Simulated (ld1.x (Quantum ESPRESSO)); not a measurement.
# An ultrasoft potential for Fr, from input to tests

Do these settings give a usable potential? It is generated, then checked for transferability, scattering, ghosts and hardness.

The numbers are computed with ld1.x (Quantum ESPRESSO) 7.5 (PBE, scalar-relativistic, spin-unpolarised reference atom).

### 1 Starting point

The settings as typed:

```
element                 : francium (Fr, Z = 87)
type                    : ultrasoft
frozen core             : [Xe] 4f14 5d10
valence charge          : 9
reference configuration : 6s2 6p6 7s1 7p0
partial waves           : 6s (bound): rcut 2.25, rcutus 2.35 bohr; 7s (bound): rcut 2.25, rcutus 2.35 bohr; 6p (bound): rcut 3.65, rcutus 4.05 bohr; 7p (bound, empty): rcut 3.65, rcutus 4.05 bohr; 6d channel at -0.15 Ry: rcut 3.00, rcutus 4.10 bohr; 6d channel at 2.25 Ry: rcut 3.00, rcutus 4.10 bohr
local potential         : all-electron potential smoothed inside 3.50 bohr (lloc = -1)
core correction         : not asked for
augmentation charge     : PSQ, radius 1.65 bohr
```

The outer shells as boxes (Hund's rule for the drawing; the calculation is spin-unpolarised):

```
[Xe] core
4f [↑↓][↑↓][↑↓][↑↓][↑↓][↑↓][↑↓]
5d [↑↓][↑↓][↑↓][↑↓][↑↓]
6s [↑↓]
6p [↑↓][↑↓][↑↓]
7s [↑ ]
7p [  ][  ][  ]
```

An earlier all-electron run gives the scale for the radii.

All-electron outer shells of the reference configuration (PBE, scalar-relativistic, ld1.x):

```tsv
shell	level (eV)	outermost node (bohr)	outermost maximum (bohr)
5d	-57.62	0.47	0.90
6s	-28.45	0.88	1.58
6p	-12.21	1.01	1.93
7s	-2.17	2.12	4.58
7p	-0.61	2.81	7.00
6d	-0.22	1.29	4.81
```

### 2 Generation

Input file Fr.in:

```
 &input
   title='Fr', zed=87., rel=1, dft='PBE', iswitch=3,
   config='[Rn] 6d-2 7s1 7p0',
   nld=3, rlderiv=4.45, eminld=-4.0, emaxld=5.0, deld=0.02
 /
 &inputp
   pseudotype=3, tm=.true., lloc=-1, rcloc=3.50,
   nlcc=.false.,
   which_augfun='PSQ', rmatch_augfun=1.65,
   file_pseudopw='Fr.UPF', file_wfcaegen='ae.wfc', file_wfcncgen='nc.wfc', file_beta='beta', file_chi='chi', file_wfcusgen='us.wfc'
 /
6
6S  1  0   2.00   0.00  2.25  2.35  0.0
7S  2  0   1.00   0.00  2.25  2.35  0.0
6P  2  1   6.00   0.00  3.65  4.05  0.0
7P  3  1   0.00   0.00  3.65  4.05  0.0
6D  3  2  -2.00  -0.15  3.00  4.10  0.0
6D  3  2  -2.00   2.25  3.00  4.10  0.0
 &test
   configts(1)='6s2 6p6 7s1 7p0'
 /
```

Command:

```console
$ ld1.x < Fr.in > Fr.out
```

Output in Fr.out (without the banner and most projector matrices):

```text
     Program LD1 v.7.5
     --------------------------- All-electron run ----------------------------

     Fr
     scalar relativistic calculation

     atomic number is 87.00
     dft =PBE   lsd =0 sic =0 latt =0  beta=0.20 tr2=1.0E-14
     Exchange-correlation= PBE
                           (   1   4   3   4   0   0   0)
     mesh =1287 r(mesh) = 100.39294 a.u. xmin = -7.00 dx = 0.01250
     1 Ry =  13.60569312 eV, c = 137.03599908

     n l     nl                  e(Ry)          e(Ha)          e(eV)
     1 0     1S 1( 2.00)     -7454.2557     -3727.1278   -101420.3152
     2 0     2S 1( 2.00)     -1363.6448      -681.8224    -18553.3321
     2 1     2P 1( 6.00)     -1152.1225      -576.0612    -15675.4247
     3 0     3S 1( 2.00)      -336.3703      -168.1851     -4576.5508
     3 1     3P 1( 6.00)      -276.7859      -138.3930     -3765.8646
     4 0     4S 1( 2.00)       -81.3830       -40.6915     -1107.2723
     4 1     4P 1( 6.00)       -61.8903       -30.9452      -842.0611
     3 2     3D 1(10.00)      -220.7715      -110.3858     -3003.7498
     5 0     5S 1( 2.00)       -16.3009        -8.1504      -221.7846
     5 1     5P 1( 6.00)       -10.5502        -5.2751      -143.5433
     4 2     4D 1(10.00)       -40.8189       -20.4095      -555.3701
     6 0     6S 1( 2.00)        -2.0914        -1.0457       -28.4553
     5 2     5D 1(10.00)        -4.2350        -2.1175       -57.6198
     4 3     4F 1(14.00)       -17.9464        -8.9732      -244.1736
     6 1     6P 1( 6.00)        -0.8972        -0.4486       -12.2075
     7 0     7S 1( 1.00)        -0.1594        -0.0797        -2.1693
     7 1     7P 1( 0.00)        -0.0445        -0.0223        -0.6055

     final scf error:  1.7E-15 reached in  26 iterations

     Etot =  -48517.208602 Ry,  -24258.604301 Ha, -660110.251428 eV

     Ekin =   55907.774861 Ry,   27953.887430 Ha,  760664.027947 eV
     Encl = -121919.753412 Ry,  -60959.876706 Ha,-1658802.750553 eV
     Eh   =   18350.519882 Ry,    9175.259941 Ha,  249671.542162 eV
     Exc  =    -855.749933 Ry,    -427.874967 Ha,  -11643.070984 eV

     normalization and overlap integrals

     s(1S/1S) =  1.000000  <r> =   0.0148  <r2> =    0.0003  r(max) =   0.0090
     s(2S/2S) =  1.000000  <r> =   0.0622  <r2> =    0.0046  r(max) =   0.0528
     s(2P/2P) =  1.000000  <r> =   0.0572  <r2> =    0.0040  r(max) =   0.0443
     s(3S/3S) =  1.000000  <r> =   0.1604  <r2> =    0.0295  r(max) =   0.1491
     s(3P/3P) =  1.000000  <r> =   0.1635  <r2> =    0.0310  r(max) =   0.1491
     s(4S/4S) =  1.000000  <r> =   0.3501  <r2> =    0.1382  r(max) =   0.3317
     s(4P/4P) =  1.000000  <r> =   0.3751  <r2> =    0.1597  r(max) =   0.3531
     s(3D/3D) =  1.000000  <r> =   0.1484  <r2> =    0.0258  r(max) =   0.1220
     s(5S/5S) =  1.000000  <r> =   0.7497  <r2> =    0.6284  r(max) =   0.7023
     s(5P/5P) =  1.000000  <r> =   0.8475  <r2> =    0.8070  r(max) =   0.7859
     s(4D/4D) =  1.000000  <r> =   0.3914  <r2> =    0.1764  r(max) =   0.3576
     s(6S/6S) =  1.000000  <r> =   1.7622  <r2> =    3.4830  r(max) =   1.5826
     s(5D/5D) =  1.000000  <r> =   1.0341  <r2> =    1.2213  r(max) =   0.9018
     s(4F/4F) =  1.000000  <r> =   0.3972  <r2> =    0.1863  r(max) =   0.3156
     s(6P/6P) =  1.000000  <r> =   2.2592  <r2> =    5.7989  r(max) =   1.9330
     s(7S/7S) =  1.000000  <r> =   5.5138  <r2> =   34.7146  r(max) =   4.5795
     s(7P/7P) =  1.000000  <r> =   8.5605  <r2> =   84.0923  r(max) =   7.0048

     ------------------------ End of All-electron run ------------------------

     --------------------- Generating US pseudopotential ---------------------

      Generating local potential from pseudized AE potential:
      Matching radius rcloc =   3.5000

      Local pseudo, rcloc= 3.522 Estimated cut-off energy=     2.01 Ry
      Wfc-us  6S rcutus= 2.361  Estimated cut-off energy=     9.42 Ry
      Wfc-us  7S rcutus= 2.361  Estimated cut-off energy=    17.14 Ry
      Wfc-us  6P rcutus= 4.092  Estimated cut-off energy=     5.21 Ry
      Wfc-us  7P rcutus= 4.092  Estimated cut-off energy=     9.75 Ry
      Wfc-us  6D rcutus= 4.092  Estimated cut-off energy=     6.36 Ry
      Wfc-us  6D rcutus= 4.092  Estimated cut-off energy=     7.18 Ry

     Q pseudized with Bessel functions
     Expected ecutrho=     185.5458 due to l1=  2   l2=  2

     ------------------- End of pseudopotential generation -------------------

     [... the all-electron block is printed once more ...]


     Computing logarithmic derivative in   4.43870
     Computing logarithmic derivative in   4.43870
     Computing the partial wave expansion
     R is outside the sphere for l=    0 j= 0.00
     R is outside the sphere for l=    0 j= 0.00
     R is outside the sphere for l=    1 j= 0.00
     R is outside the sphere for l=    1 j= 0.00
     R is outside the sphere for l=    2 j= 0.00
     R is outside the sphere for l=    2 j= 0.00

     ---------------------- Testing the pseudopotential ----------------------

     Fr
     scalar relativistic calculation

     atomic number is 87.00   valence charge is  9.00
     dft =PBE   lsd =0 sic =0 latt =0  beta=0.20 tr2=1.0E-14
     mesh =1287 r(mesh) = 100.39294 xmin = -7.00 dx = 0.01250

     n l     nl             e AE (Ry)        e PS (Ry)    De AE-PS (Ry)
     1 0     6S   1( 2.00)       -2.09143       -2.09141       -0.00001
     2 1     6P   1( 6.00)       -0.89723       -0.89722       -0.00001
     2 0     7S   1( 1.00)       -0.15944       -0.15944       -0.00000
     3 1     7P   1( 0.00)       -0.04450       -0.04450       -0.00000

     eps = 2.0E-16  iter =  6

     Etot =  -48517.208602 Ry,  -24258.604301 Ha, -660110.251428 eV
     Etotps =   -38.398010 Ry,     -19.199005 Ha,    -522.431536 eV

     Ekin =       7.266024 Ry,       3.633012 Ha,      98.859296 eV
     Encl =     -68.846191 Ry,     -34.423096 Ha,    -936.700153 eV
     Ehrt =      30.394633 Ry,      15.197317 Ha,     413.540054 eV
     Ecxc =      -5.862822 Ry,      -2.931411 Ha,     -79.767756 eV
     Epseu=      -1.349654 Ry,      -0.674827 Ha,     -18.362978 eV

     ---------------------- End of pseudopotential test ----------------------
```

Run time: 1.6 s. Hardware: 1 thread, shared host. This counts the later configuration tests of the new file too.

All-electron and pseudo partial waves u(r) = r·R(r), from the program's wave files:

```tsv
r (bohr)	7p AE	7p PS
0.205	0.0182	0.0165
0.410	0.0093	0.0633
0.615	-0.0764	0.1330
0.820	-0.0577	0.2143
1.025	0.0118	0.2945
1.230	0.0785	0.3613
1.435	0.1224	0.4047
1.640	0.1413	0.4188
1.845	0.1396	0.4021
2.050	0.1227	0.3577
2.255	0.0957	0.2922
2.460	0.0626	0.2143
2.665	0.0262	0.1329
2.870	-0.0112	0.0557
3.075	-0.0483	-0.0121
3.280	-0.0841	-0.0681
3.485	-0.1183	-0.1131
3.690	-0.1503	-0.1494
3.895	-0.1800	-0.1800
4.100	-0.2075	-0.2075
4.305	-0.2326	-0.2326
4.510	-0.2554	-0.2554
4.715	-0.2760	-0.2760
4.920	-0.2944	-0.2944
5.125	-0.3108	-0.3108
5.330	-0.3251	-0.3251
```

### 3 Testing the new file in other configurations

Input file Fr.test.in:

```
 &input
   title='Fr', zed=87., rel=1, dft='PBE', iswitch=2,
   config='[Rn] 6d-2 7s1 7p0'
 /
 &test
   file_pseudo='Fr.UPF', nconf=6,
   configts(1)='6s2 6p6 7s1 7p0',
   configts(2)='6s2 6p6 7s0 7p0',
   configts(3)='6s2 6p6 7s0.5 7p0',
   configts(4)='6s2 6p6 7s0 7p1',
   configts(5)='6s1 6p6 7s1 7p0',
   configts(6)='6s2 6p5 7s1 7p0'
 /
```

Command:

```console
$ ld1.x < Fr.test.in > Fr.test.out
```

Fr.test.out, the pseudopotential blocks, each with the warnings that came before it:

```text
     ---------------------- Testing the pseudopotential ----------------------

     Fr
     scalar relativistic calculation

     atomic number is 87.00   valence charge is  9.00
     dft =PBE   lsd =0 sic =0 latt =0  beta=0.20 tr2=1.0E-14
     mesh =1287 r(mesh) = 100.39294 xmin = -7.00 dx = 0.01250

     n l     nl             e AE (Ry)        e PS (Ry)    De AE-PS (Ry)
     1 0     6S   1( 2.00)       -2.09143       -2.09141       -0.00001
     2 1     6P   1( 6.00)       -0.89723       -0.89722       -0.00001
     2 0     7S   1( 1.00)       -0.15944       -0.15944       -0.00000
     3 1     7P   1( 0.00)       -0.04450       -0.04450       -0.00000

     eps = 2.0E-16  iter =  6

     Etot =  -48517.208602 Ry,  -24258.604301 Ha, -660110.251427 eV
     Etotps =   -38.398010 Ry,     -19.199005 Ha,    -522.431536 eV

     Ekin =       7.266024 Ry,       3.633012 Ha,      98.859296 eV
     Encl =     -68.846191 Ry,     -34.423096 Ha,    -936.700153 eV
     Ehrt =      30.394633 Ry,      15.197317 Ha,     413.540054 eV
     Ecxc =      -5.862822 Ry,      -2.931411 Ha,     -79.767756 eV
     Epseu=      -1.349654 Ry,      -0.674827 Ha,     -18.362978 eV

     ---------------------- End of pseudopotential test ----------------------

     ---------------------- Testing the pseudopotential ----------------------

     Fr
     scalar relativistic calculation

     atomic number is 87.00   valence charge is  9.00
     dft =PBE   lsd =0 sic =0 latt =0  beta=0.20 tr2=1.0E-14
     mesh =1287 r(mesh) = 100.39294 xmin = -7.00 dx = 0.01250

     n l     nl             e AE (Ry)        e PS (Ry)    De AE-PS (Ry)
     1 0     6S   1( 2.00)       -2.47981       -2.48545        0.00565  !
     2 1     6P   1( 6.00)       -1.27992       -1.28452        0.00460
     2 0     7S   1( 0.00)       -0.43689       -0.43807        0.00118
     3 1     7P   1( 0.00)       -0.24530       -0.28031        0.03501  !

     eps = 9.1E-15  iter = 12

     Etot =  -48516.911994 Ry,  -24258.455997 Ha, -660106.215868 eV
     Etotps =   -38.101020 Ry,     -19.050510 Ha,    -518.390790 eV
     dEtot_ae =       0.296608 Ry
     dEtot_ps =       0.296989 Ry,   Delta E=      -0.000381 Ry

     Ekin =       6.992298 Ry,       3.496149 Ha,      95.135065 eV
     Encl =     -65.283606 Ry,     -32.641803 Ha,    -888.228707 eV
     Ehrt =      27.083686 Ry,      13.541843 Ha,     368.492326 eV
     Ecxc =      -5.647572 Ry,      -2.823786 Ha,     -76.839129 eV
     Epseu=      -1.245827 Ry,      -0.622914 Ha,     -16.950345 eV

     ---------------------- End of pseudopotential test ----------------------

     ---------------------- Testing the pseudopotential ----------------------

     Fr
     scalar relativistic calculation

     atomic number is 87.00   valence charge is  9.00
     dft =PBE   lsd =0 sic =0 latt =0  beta=0.20 tr2=1.0E-14
     mesh =1287 r(mesh) = 100.39294 xmin = -7.00 dx = 0.01250

     n l     nl             e AE (Ry)        e PS (Ry)    De AE-PS (Ry)
     1 0     6S   1( 2.00)       -2.27376       -2.27567        0.00191
     2 1     6P   1( 6.00)       -1.07753       -1.07908        0.00156
     2 0     7S   1( 0.50)       -0.29443       -0.29469        0.00026
     3 1     7P   1( 0.00)       -0.14746       -0.15363        0.00617  !

     eps = 2.3E-15  iter = 16

     Etot =  -48517.095869 Ry,  -24258.547934 Ha, -660108.717608 eV
     Etotps =   -38.285226 Ry,     -19.142613 Ha,    -520.897033 eV
     dEtot_ae =       0.112734 Ry
     dEtot_ps =       0.112784 Ry,   Delta E=      -0.000050 Ry

     Ekin =       7.164194 Ry,       3.582097 Ha,      97.473829 eV
     Encl =     -67.182489 Ry,     -33.591245 Ha,    -914.064330 eV
     Ehrt =      28.803731 Ry,      14.401865 Ha,     391.894725 eV
     Ecxc =      -5.760294 Ry,      -2.880147 Ha,     -78.372788 eV
     Epseu=      -1.310368 Ry,      -0.655184 Ha,     -17.828468 eV

     ---------------------- End of pseudopotential test ----------------------

     ---------------------- Testing the pseudopotential ----------------------

     Fr
     scalar relativistic calculation

     atomic number is 87.00   valence charge is  9.00
     dft =PBE   lsd =0 sic =0 latt =0  beta=0.20 tr2=1.0E-14
     mesh =1287 r(mesh) = 100.39294 xmin = -7.00 dx = 0.01250

     n l     nl             e AE (Ry)        e PS (Ry)    De AE-PS (Ry)
     1 0     6S   1( 2.00)       -2.20047       -2.17567       -0.02480  !
     2 1     6P   1( 6.00)       -1.00254       -0.98176       -0.02079  !
     2 0     7S   1( 0.00)       -0.21564       -0.20797       -0.00767  !
     3 1     7P   1( 1.00)       -0.09354       -0.09063       -0.00290

     eps = 6.5E-15  iter = 16

     Etot =  -48517.090508 Ry,  -24258.545254 Ha, -660108.644679 eV
     Etotps =   -38.281797 Ry,     -19.140898 Ha,    -520.850379 eV
     dEtot_ae =       0.118094 Ry
     dEtot_ps =       0.116213 Ry,   Delta E=       0.001881 Ry

     Ekin =       7.407583 Ry,       3.703792 Ha,     100.785305 eV
     Encl =     -68.093126 Ry,     -34.046563 Ha,    -926.454176 eV
     Ehrt =      29.658736 Ry,      14.829368 Ha,     403.527663 eV
     Ecxc =      -5.817409 Ry,      -2.908705 Ha,     -79.149883 eV
     Epseu=      -1.437581 Ry,      -0.718791 Ha,     -19.559288 eV

     ---------------------- End of pseudopotential test ----------------------

     BEWARE! Errors in PS-KS equations
     Warning: n=1, l=0 expected 0 nodes, found 1
     Warning: n=2, l=0 expected 1 nodes, found 2
     Warning: n=2, l=1 expected 0 nodes, found 1
     ---------------------- Testing the pseudopotential ----------------------

     Fr
     scalar relativistic calculation

     atomic number is 87.00   valence charge is  9.00
     dft =PBE   lsd =0 sic =0 latt =0  beta=0.20 tr2=1.0E-14
     mesh =1287 r(mesh) = 100.39294 xmin = -7.00 dx = 0.01250

     n l     nl             e AE (Ry)        e PS (Ry)    De AE-PS (Ry)
     1 0     6S   1( 1.00)       -2.82271       -2.87435        0.05164  !
     2 1     6P   1( 6.00)       -1.56130       -1.56130        0.00000
     2 0     7S   1( 1.00)       -0.55588       -0.54413       -0.01175  !
     3 1     7P   1( 0.00)       -0.33784       -0.33784        0.00000

     eps = 5.8E-27  iter =  6

     Etot =  -48514.760527 Ry,  -24257.380264 Ha, -660076.943670 eV
     Etotps =   -12.786263 Ry,      -6.393131 Ha,    -173.965969 eV
     dEtot_ae =       2.448075 Ry
     dEtot_ps =      25.611747 Ry,   Delta E=     -23.163672 Ry

     Ekin =     -12.786263 Ry,      -6.393131 Ha,    -173.965969 eV
     Encl =       0.000000 Ry,       0.000000 Ha,       0.000000 eV
     Ehrt =       0.000000 Ry,       0.000000 Ha,       0.000000 eV
     Ecxc =       0.000000 Ry,       0.000000 Ha,       0.000000 eV

     ---------------------- End of pseudopotential test ----------------------
```

2 tests gave no usable energy difference (6s1 6p6 7s1 7p0; 6s2 6p5 7s1 7p0); the test run stopped with "negative rho".

Energies count from the reference configuration 6s2 6p6 7s1 7p0; the error is all-electron less pseudo.

| valence configuration | charge | ΔE all-electron (eV) | error AE − PS (meV) |
| --- | --- | --- | --- |
| 6s2 6p6 7s0 7p0 | +1 | 4.036 | -5.2 |
| 6s2 6p6 7s0.5 7p0 | +0.5 | 1.534 | -0.7 |
| 6s2 6p6 7s0 7p1 | 0 | 1.607 | +26 |

### 4 Logarithmic derivatives

Taken from the files of the generation run. The phase is arctan(r·u′/u) with u = r·R, unwrapped, with energies in Ry. A pole is an energy at which the radial function vanishes at the test radius. The pseudo phase is shifted by a multiple of π to meet the all-electron one at the reference energy. Levels narrower than the energy grid can be missing from the poles. Left out: p, where the overlap operator is not positive , so their phases aren't trusted. The last column is the largest difference on the grid between −1 and +1 Ry.

```tsv
channel	radius (bohr)	reference (Ry)	poles AE	poles PS	window around the reference with phases within 0.05 rad (Ry)	largest difference near zero (rad)
s	4.44	-0.16	-2.09, 0.77, 4.15	-2.09, 0.77, 4.00	below 2.2	0.000
d	4.44	-0.15	0.47, 2.99	0.45, 2.90	below 1.2	0.019
```

Phases (rad) along the scan:

```tsv
E (Ry)	d AE	d PS	s AE	s PS
-4.00	1.458	1.457	1.452	1.452
-3.52	1.450	1.450	1.443	1.443
-3.04	1.441	1.440	1.431	1.431
-2.56	1.429	1.428	1.415	1.415
-2.08	1.413	1.412	-1.627	-1.627
-1.60	1.389	1.389	-1.769	-1.769
-1.12	1.351	1.350	-1.826	-1.826
-0.64	1.269	1.268	-1.968	-1.968
-0.16	0.854	0.854	-2.982	-2.981
0.32	-1.452	-1.464	-4.522	-4.522
0.80	-1.725	-1.744	-4.721	-4.721
1.28	-2.106	-2.185	-4.829	-4.830
1.76	-4.183	-4.214	-4.995	-4.998
2.24	-4.573	-4.573	-6.075	-6.156
2.72	-4.676	-4.682	-7.563	-7.581
3.20	-4.738	-4.771	-7.742	-7.752
3.68	-4.798	-5.122	-7.811	-7.822
4.16	-4.899	-7.680	-7.855	-7.870
4.64	-5.375	-7.803	-7.892	-7.922
```

### 5 Plane-wave convergence, by spherical Bessel functions

This step uses the generator's waves and projectors in a separate script. Basis: spherical Bessel functions vanishing at 20 bohr, q² up to the cutoff; potential fixed at the reference.

No cutoffs are read. The overlap operator is not positive in p (lowest eigenvalue -155.584), so the test is not defined there. The ghost test is not conclusive.

### 6 What came out

| quantity | value |
| --- | --- |
| cutoffs | not determined |
| bound ghosts | not determined |
| largest test error (AE − PS) | +26 meV, for 6s2 6p6 7s0 7p1 (2 tests unsolved) |
| largest phase difference near zero energy, channels read | 0.019 rad |
| lowest eigenvalue of the overlap (Bessel basis) | -155.584 (p) |
| density cutoff estimated by the generator | 186 Ry |

What this shows: The overlap operator is not positive definite in p, so a plane-wave run would break down once the basis is large enough. By total energies transferability is fair where solved: the largest error is 26 meV on 1.6 eV, for 6s2 6p6 7s0 7p1. The test run broke off, so later configurations gave nothing; the verdict rests on few tests. No cutoffs are read. Ghosts could not be judged. Near zero energy the phases of the channels with partial waves that could be evaluated agree within 0.019 rad. These are tests on the free atom; a crystal test is still owed.
